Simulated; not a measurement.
# NdAs: from a guess to a relaxed structure, part 2 of 2

Where does this trial cell of NdAs go when cell and atoms are let free?

DFT PBE, scalar-relativistic, plane waves, PAW; 4f electrons in the core of a trivalent norm-conserving potential. Earlier steps stand in the parts before.

## Step 4: Coarse relaxation, continued

The end of the coarse run is made exact in the group found at a tolerance of 0.06 Å and reduced to its primitive cell.

input.yaml

```yaml
crystal:
  lattice:
    - [3.6713819522, 0.0, 0.0]
    - [0.0, 3.6713819522, 0.0]
    - [0.0, 0.0, 3.6713819522]
  atoms:
    - { symbol: Nd, position: [0.5, 0.5, 0.5] }
    - { symbol: As, position: [0.0, 0.0, 0.0] }
basis:
  ecutwfc: 660
kpoints:
  mp_grid: { grid: [6, 6, 6] }
hamiltonian:
  xc: pbe
  pseudopotentials:
    kind: paw
    paw: { Nd: "pseudopotentials/pbe/nc/lanthanide_3plus/Nd.nc.paw" }
scf:
  occupations: { method: gaussian, width: 0.1 }
  lower_state_search: "off"
output:
  forces: true
  stress: true
  eigenvalues: true
relax:
  adjacent_minimum: "off"
  f_tol: 0.04
  max_steps: 70
  cell: { stress_tol: 0.4 }
```

Run with:

```bash
> dft run input.yaml --threads 1 --pin off --max-ram 2560MiB --backend cpu --events-out ev --progress --plain --runs-dir out
```

The log of the run, cut to the lines that bear on the results:

```text
Warning: RAYON_NUM_THREADS=1 ignored (pool sized by the plan → 1); use --threads N
Nd: read from a norm-conserving record beside PAW files; such a site has no one-centre terms, and under a hybrid no exact exchange with its core (scaled_semilocal), whatever hamiltonian.pseudopotentials.frozen_core_exchange says
[...]
Pseudopotentials: kind: paw
Pseudopotential: Nd, nc, valence charge 11, recommended cutoff 653.07327 eV (normal), <dir>
Pseudopotential: As, paw, valence charge 15, recommended cutoff 420 eV (normal), As.paw
Functional definition: PBE
[...]
Crystal: 2 atoms, lattice volume = 49.487 Å³
Basis set: ecut = 660 eV, 1935 PW (Γ), exchange–correlation on 64×64×64 points (8 copies of the dense FFT grid, shifted against one another)
Bands: 17, of which v1, the nominal top of the filled ones, is band 13 counted from 1 (12 counted from 0)
Symmetry: 48 space group operations
[...]
       -0.328880       0.000000       0.000000
        0.000000      -0.328880       0.000000
        0.000000       0.000000      -0.328880
  P = ⅓ Tr σ = -0.3289 GPa (-3.289 kbar)
--- Band table (eV; the first three rows and the last of 20) ---
  k-point 0: bands = ["-26.0705", "-22.4306", "-22.4306", "-22.4306", "-22.4268", "-22.4268", "-6.9320", "-6.9320", "-6.9320", "1.0889", "11.2605", "11.2605", "12.6233", "12.6233", "12.6233", "15.5235", "16.0644"]
[...]
--- Relaxed structure (2 steps of the walk, 2 accepted, 1 SCFs on fresh bases) ---
  F+E_penalty+E_count = -5898.27848412 eV   max|allowed force component| = 2.104e-30 eV/Å   (the final SCF, on the basis selected at the relaxed cell)
  cell:  # Å, volume = 50.0429 Å³
    - [3.685084368736135, -1.9259299443872356e-34, 4.814824860968089e-35]
    - [6.419766481290786e-35, 3.685084368736135, 0.0]
    - [1.6049416203226965e-35, 0.0, 3.685084368736135]
  atoms:
    - { symbol: Nd, position: [0.49999999999999994, 0.49999999999999994, 0.49999999999999994] }
    - { symbol: As, position: [1.2895900893980415e-34, 1.0928729571169844e-35, 4.371491828467937e-36] }
```

It took 6.2 s on 1 thread of Arm Neoverse V1, shared host; peak memory 0.31 GiB.

Step by step:

| step | energy from step 1 (eV/cell) | largest force component (eV/Å) | pressure (GPa) | volume (Å³) |
| --- | --- | --- | --- | --- |
| 1 | 0.0000 | 0.0000 | 0.49 | 49.49 |
| 2 | -0.0003 | 0.0000 | -0.33 | 50.04 |
| 3 | -0.0003 | 0.0000 | -0.33 | 50.04 |

Step 1 is the start. Step 3 repeats the geometry before it on a plane-wave basis chosen anew for that cell, so its energy need not be comparable with the rows above.

|  | before | after | change |
| --- | --- | --- | --- |
| a (Å) | 3.671 | 3.685 | +0.4 % |
| b (Å) | 3.671 | 3.685 | +0.4 % |
| c (Å) | 3.671 | 3.685 | +0.4 % |
| volume (Å³/atom) | 24.74 | 25.02 | +1.1 % |
| shortest distance (Å) | 3.180 | 3.191 | +0.4 % |
| space group (0.01 Å) | Pm-3m | Pm-3m | same |

The run keeps the 48 symmetry operations of the start, so it could not have lowered the symmetry.

## Step 5: Full relaxation

The end of the coarse run is made exact in the group found at a tolerance of 0.06 Å and reduced to its primitive cell.

input.yaml

```yaml
crystal:
  lattice:
    - [3.6850843687, 0.0, 0.0]
    - [0.0, 3.6850843687, 0.0]
    - [0.0, 0.0, 3.6850843687]
  atoms:
    - { symbol: Nd, position: [0.5, 0.5, 0.5] }
    - { symbol: As, position: [0.0, 0.0, 0.0] }
basis:
  ecutwfc: 660
kpoints:
  mp_grid: { grid: [16, 16, 16] }
hamiltonian:
  xc: pbe
  pseudopotentials:
    kind: paw
    paw: { Nd: "pseudopotentials/pbe/nc/lanthanide_3plus/Nd.nc.paw" }
scf:
  occupations: { method: gaussian, width: 0.1 }
output:
  forces: true
  stress: true
  eigenvalues: true
relax:
  adjacent_minimum: "off"
  f_tol: 0.01
  max_steps: 80
  cell: { stress_tol: 0.05 }
```

Run with:

```bash
> dft run input.yaml --threads 1 --pin off --max-ram 2560MiB --backend cpu --events-out ev --progress --plain --runs-dir out
```

The log of the run, cut to the lines that bear on the results:

```text
Warning: RAYON_NUM_THREADS=1 ignored (pool sized by the plan → 1); use --threads N
Nd: read from a norm-conserving record beside PAW files; such a site has no one-centre terms, and under a hybrid no exact exchange with its core (scaled_semilocal), whatever hamiltonian.pseudopotentials.frozen_core_exchange says
[...]
[... 4 set-up lines as earlier in the session ...]
[...]
Crystal: 2 atoms, lattice volume = 50.043 Å³
Basis set: ecut = 660 eV, 1935 PW (Γ), exchange–correlation on 64×64×64 points (8 copies of the dense FFT grid, shifted against one another)
Bands: 17, of which v1, the nominal top of the filled ones, is band 13 counted from 1 (12 counted from 0)
[... 1 set-up line as earlier in the session ...]
[...]
       -0.002032       0.000000       0.000000
        0.000000      -0.002032       0.000000
        0.000000       0.000000      -0.002032
  P = ⅓ Tr σ = -0.0020 GPa (-0.020 kbar)
--- Band table (eV; the first three rows and the last of 165) ---
  k-point 0: bands = ["-25.9723", "-22.3725", "-22.3725", "-22.3725", "-22.3686", "-22.3686", "-6.8331", "-6.8331", "-6.8331", "1.1374", "11.3281", "11.3281", "12.7006", "12.7006", "12.7006", "15.6488", "16.1655"]
[...]
--- Relaxed structure (3 steps of the walk, 3 accepted, 1 SCFs on fresh bases) ---
  F+E_penalty+E_count = -5898.28982047 eV   max|allowed force component| = 1.331e-30 eV/Å   (the final SCF, on the basis selected at the relaxed cell)
  cell:  # Å, volume = 49.7797 Å³
    - [3.6786117130962177, 9.629649721936178e-35, -8.024708101613482e-35]
    - [9.629649721936178e-35, 3.6786117130962177, 6.419766481290786e-35]
    - [-8.024708101613482e-35, 6.419766481290786e-35, 3.6786117130962177]
  atoms:
    - { symbol: Nd, position: [0.5, 0.5, 0.5] }
    - { symbol: As, position: [9.799283501898885e-35, -1.0888092779857721e-35, -3.961065078282833e-48] }
```

Wall time 58 s (1 thread of Arm Neoverse V1, shared host); peak memory 0.49 GiB.

Step by step:

| step | E - E(step 1) (eV/cell) | largest force component (eV/Å) | pressure (GPa) | volume (Å³) |
| --- | --- | --- | --- | --- |
| 1 | 0.0000 | 0.0000 | -0.38 | 50.04 |
| 2 | -0.0002 | 0.0000 | 0.26 | 49.61 |
| 3 | -0.0003 | 0.0000 | 0.00 | 49.78 |
| 4 | -0.0003 | 0.0000 | 0.00 | 49.78 |

Step 1 is the start. Step 4 repeats the geometry before it on a plane-wave basis chosen anew for that cell, so its energy need not be comparable with the rows above.

|  | before | after | change |
| --- | --- | --- | --- |
| a (Å) | 3.685 | 3.679 | -0.2 % |
| b (Å) | 3.685 | 3.679 | -0.2 % |
| c (Å) | 3.685 | 3.679 | -0.2 % |
| volume (Å³/atom) | 25.02 | 24.89 | -0.5 % |
| shortest distance (Å) | 3.191 | 3.186 | -0.2 % |
| space group (0.01 Å) | Pm-3m | Pm-3m | same |

Forces and stress were held to the start's 48 operations: a distortion of lower symmetry was not tested.

## Step 6: Outcome

What follows sums up all 2 parts. Changes of volume or cell count from the first structure of part 1.

| quantity | value |
| --- | --- |
| symmetry at the end (tolerance 0.05 Å) | space group Pm-3m (No. 221) |
| conventional cell | a = 3.679 Å, b = 3.679 Å, c = 3.679 Å, α = 90.00°, β = 90.00°, γ = 90.00° |
| volume | 24.89 Å³/atom |
| energy over the elements | -1.08 eV/atom |
| gap on the mesh | none (metal) |

**Reading.** The space group Pm-3m (No. 221) is kept, and the volume per atom shrinks by 8.4 % from the first guess. It lies below the elements, which doesn't yet make it stable: competing phases were not computed in this session. No finished test with a distortion of lower symmetry is shown, so the end may be a saddle point. Spin-orbit coupling is left out for Nd. The lanthanide's 4f electrons sit in the core of its potential, so it is trivalent by construction and shows no f bands or moments.

